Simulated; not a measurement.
**ZnCd3O4: what a guessed cell relaxes into**

Aim: relax a trial structure of ZnCd3O4 and see where it ends.

Computed with an electronic-structure code (DFT PBE, scalar-relativistic, plane waves, PAW, unless a step's input says otherwise).

## 1. The starting structure

It takes space group Pm-3m (No. 221, cubic). Conventional cell: a = 4.972 Å, b = 4.972 Å, c = 4.972 Å, α = 90.00°, β = 90.00°, γ = 90.00°. Zn (site symmetry m-3m) has 6 O at 2.49 Å as nearest neighbours. Cd (site symmetry 4/mmm) is surrounded by 6 O at 2.49 Å. Around O (site symmetry 4/mmm) lie 2 Zn at 2.49 Å and 4 Cd at 2.49 Å. O (site symmetry m-3m) is surrounded by 6 Cd at 2.49 Å.

Coordinates:

```xyz
8
Lattice="4.9719 0.0000 0.0000 0.0000 4.9719 0.0000 0.0000 0.0000 4.9719" Properties=species:S:1:pos:R:3 pbc="T T T"
Zn    0.0000    0.0000    0.0000
Cd    2.4860    0.0000    2.4860
Cd    2.4860    2.4860    0.0000
Cd    0.0000    2.4860    2.4860
O     0.0000    2.4860    0.0000
O     2.4860    2.4860    2.4860
O     0.0000    0.0000    2.4860
O     2.4860    0.0000    0.0000
```

The start is an ordering of an alloy on its end members' structure types: elements ordered on the sites of the CdO type, Zn/Cd on Cd (Pm-3m, No. 221).

## 2. Probe: one point on a coarse mesh

input.yaml

```yaml
crystal:
  lattice:
    - [4.97193364, 0.0, 0.0]
    - [0.0, 4.97193364, 0.0]
    - [0.0, 0.0, 4.97193364]
  atoms:
    - { symbol: Zn, position: [0.0, 0.0, 0.0] }
    - { symbol: Cd, position: [0.5, 0.0, 0.5] }
    - { symbol: Cd, position: [0.5, 0.5, 0.0] }
    - { symbol: Cd, position: [0.0, 0.5, 0.5] }
    - { symbol: O, position: [0.0, 0.5, 0.0] }
    - { symbol: O, position: [0.5, 0.5, 0.5] }
    - { symbol: O, position: [0.0, 0.0, 0.5] }
    - { symbol: O, position: [0.5, 0.0, 0.0] }
basis:
  ecutwfc: 420
kpoints:
  mp_grid: { grid: [4, 4, 4] }
hamiltonian:
  xc: pbe
scf:
  occupations: { method: gaussian, width: 0.1 }
  lower_state_search: "off"
output:
  forces: true
  stress: true
  eigenvalues: true
```

The run is started by

```sh
dft run input.yaml --threads 1 --pin off --max-ram 2560MiB --backend cpu --events-out ev --progress --plain --runs-dir out
```

What it wrote, cut to the lines that bear on the results:

```text
Warning: RAYON_NUM_THREADS=1 ignored (pool sized by the plan → 1); use --threads N
[...]
Pseudopotentials: kind: paw
Pseudopotential: Zn, paw, valence charge 12, recommended cutoff 420 eV (normal), Zn.paw
Pseudopotential: Cd, paw, valence charge 20, recommended cutoff 420 eV (normal), Cd.paw
Pseudopotential: O, paw, valence charge 6, recommended cutoff 420 eV (normal), O.paw
Functional definition: PBE
[...]
Crystal: 8 atoms, lattice volume = 122.907 Å³
Basis set: ecut = 420 eV, 2469 PW (Γ), exchange–correlation on 72×72×72 points (8 copies of the dense FFT grid, shifted against one another)
Bands: 58, of which v1, the nominal top of the filled ones, is band 48 counted from 1 (47 counted from 0)
Symmetry: 48 space group operations
[...]
Entropy (-TS):   -0.004770 eV (-0.596 meV/atom)
Fermi energy:    8.397695 eV
[...]
--- Forces (eV/Å), atoms counted from 1 ---
  atom   1  Zn    -0.00000000    -0.00000000    -0.00000000
  atom   2  Cd     0.00000000    -0.00000000     0.00000000
  atom   3  Cd    -0.00000000     0.00000000    -0.00000000
  atom   4  Cd     0.00000000     0.00000000     0.00000000
  atom   5  O      0.00000000     0.00000000     0.00000000
  atom   6  O      0.00000000    -0.00000000     0.00000000
  atom   7  O      0.00000000    -0.00000000    -0.00000000
  atom   8  O      0.00000000    -0.00000000     0.00000000
[...]
--- Stress (GPa, compression-positive) ---
      -15.500164       0.000000       0.000000
        0.000000     -15.500164       0.000000
        0.000000       0.000000     -15.500164
  P = ⅓ Tr σ = -15.5002 GPa (-155.002 kbar)
--- Band table (eV; the first three rows and the last of 10) ---
[...]
```

Wall time 6.2 s (1 thread of Intel Xeon at 2.70GHz, shared host); peak memory 0.42 GiB.

The probe gives pressure -15.5 GPa, largest force 0.00 eV/Å, gap on this mesh none (metal). A guess like this is first relaxed loosely on the coarse mesh.

## 3. Spin check on a coarse mesh

input.yaml, as its differences from that of step 2:

```diff
@@ -10,6 +10,6 @@
     - { symbol: Cd, position: [0.0, 0.5, 0.5] }
-    - { symbol: O, position: [0.0, 0.5, 0.0] }
-    - { symbol: O, position: [0.5, 0.5, 0.5] }
-    - { symbol: O, position: [0.0, 0.0, 0.5] }
-    - { symbol: O, position: [0.5, 0.0, 0.0] }
+    - { symbol: O, position: [0.0, 0.5, 0.0], spin: 1.0 }
+    - { symbol: O, position: [0.5, 0.5, 0.5], spin: 1.0 }
+    - { symbol: O, position: [0.0, 0.0, 0.5], spin: 1.0 }
+    - { symbol: O, position: [0.5, 0.0, 0.0], spin: 1.0 }
 basis:
@@ -27 +27,4 @@
   eigenvalues: true
+  populations: true
+magnetization:
+  spin_polarized: true
```

The run is started by

```sh
dft run input.yaml --threads 1 --pin off --max-ram 2560MiB --backend cpu --events-out ev --progress --plain --runs-dir out
```

What it wrote, cut to the lines that bear on the results:

```text
[...]
SCF converged after 17 iterations
Magnetization: -0.0000 μB (48.0000 up, 48.0000 down)
Absolute magnetization: 0.0000 μB (∫|ρ↑−ρ↓|, with the PAW one-centre terms)
Spin contamination: 0.0000 ħ² per cell (⟨S²⟩ above its minimum at these occupations)
[...]
Free energy (F): -30349.186202 eV
[...]
E sigma→0 (E₀):  -30349.183817 eV
Entropy (-TS):   -0.004770 eV (-0.596 meV/atom)
Fermi energy:    8.397688 eV
[...]
  P = ⅓ Tr σ = -15.5002 GPa (-155.002 kbar)
--- Band table (eV; the first three rows and the last of 20) ---
[...]
--- Löwdin populations: 8 sites ---
  site symbol       q [e]    m [muB]
     0     Zn     10.7559     0.0000
     1     Cd     18.6804     0.0000
     2     Cd     18.6804     0.0000
     3     Cd     18.6804     0.0000
     4      O      7.1167    -0.0000
     5      O      7.1300     0.0000
     6      O      7.1167    -0.0000
     7      O      7.1167    -0.0000
  spilling = 0.007530 (of n_electrons = 96.000000)
```

Wall time 18 s (1 thread of Intel Xeon at 2.70GHz, shared host); peak memory 0.49 GiB.

Site by site:

```tsv
atom	Löwdin electrons
Zn1	10.76
Cd2	18.68
Cd3	18.68
Cd4	18.68
O5	7.12
O6	7.13
O7	7.12
O8	7.12
```

The Löwdin counts miss 0.72 of the 96 electrons, which the atomic orbitals do not span, so they are no charges.

The same cell is solved with trial moments on O. The largest site moment that stays is 0.00 μB and the cell's total 0.00 μB. The workflow keeps spin only above 0.25 μB on a site, so the next run goes without spin.

(Continued in part 2 of 3.)
